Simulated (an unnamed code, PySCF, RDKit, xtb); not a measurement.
**Isomers of C5H9NO, a sample narrowed down**

Which of a sample of isomers of C5H9NO is the most stable in the gas at 298.15 K, and what are its properties? The sample is small against all isomers, and the most stable one of this formula need not be in it.

Plan: many cheap relaxations first (GFN2-xTB), then density-functional screening, relaxation at B3LYP-D3(BJ)/def2-SVP, vibrations (at GFN2-xTB) and a final energy. The numbers are computed, not measured.

## Step 1: Candidates

Isomers were taken from a list of plausible structures; this is a sample, not all of them. That gives 14 candidates.

| label | SMILES | spin |
| --- | --- | --- |
| c031 | O=CNC1CCC1 | singlet |
| c088 | CC(=C=O)N(C)C | singlet |
| c124 | C=CCC(=O)NC | singlet |
| c452 | N=CC[C@@H]1CCO1 | singlet |
| c454 | CC1(NC=O)CC1 | singlet |
| c707 | CC(C)=CC(N)=O | singlet |
| c733 | CC/C(C)=N\C=O | singlet |
| c793 | C/C(C=O)=C/CN | singlet |
| c796 | C=C(C)CC(N)=O | singlet |
| c818 | CCCC(=O)C=N | singlet |
| c855 | C=CC(=O)NCC | singlet |
| c945 | C/N=C\CCC=O | singlet |
| c946 | N=C[C@@H]1CCOC1 | singlet |
| c967 | CCOCCC#N | singlet |

Candidates are built by distance geometry, with a force field where one applies, in up to four conformers (letters a to d).

Q: Predict the outcome of this search (final energies at CCSD(T)/def2-SVP + MP2/def2-TZVPP - MP2/def2-SVP).

| quantity | value |
| --- | --- |
| lowest structure found | CC(C)=CC(N)=O, singlet |
| next finalist | C=C(C)CC(N)=O, singlet, 1.9 kcal/mol higher in G |
| share at equilibrium, among the finalists | 96.2 % |
| dipole moment (PBE0/def2-SVPD) | 3.43 D |
| HOMO energy (PBE0/def2-SVPD) | -7.23 eV |
| LUMO energy (PBE0/def2-SVPD) | -0.87 eV |
| HOMO–LUMO gap (PBE0/def2-SVPD) | 6.36 eV |
| lowest excitation (TD-PBE0/def2-SVPD) | 4.62 eV (f = 0.000) |
| strongest of the states computed, same level | 5.97 eV (f = 0.330) |
| lowest triplet excitation, same level, Tamm-Dancoff | 3.75 eV |
| vertical ionisation energy | 9.17 eV |
| vertical electron affinity | -0.88 eV (unbound: the value depends on the basis) |
| vertical triplet less singlet | +3.72 eV |

The search ends on `CC(C)=CC(N)=O`. The margin, 1.9 kcal/mol, is modest. r2SCAN-D4/def2-SVP, B3LYP-D3(BJ)/def2-SVP, HF/def2-SVP and MP2/def2-SVP already put its bonding pattern lowest among the structures in one piece; GFN2-xTB favours the singlet O=CNC1CCC1 (c031a, not a finalist); HF/STO-3G favours the singlet N=C[C@@H]1CCOC1 (c946c, not a finalist). 16 minima inside the window were never screened. Lowest found is not proven lowest: the search is finite, and each finalist counts with one conformer. Only 14 drawn patterns were tried, so whole families of isomers are missing, and the result ranks this sample alone. The lowest isomer need not be the one that is made and kept in a bottle, which depends on barriers.

Hardware: 100 of the runs behind this (inputs of 16 atoms), on 4 threads of Arm Neoverse V1. One program was a development build of the unnamed code.
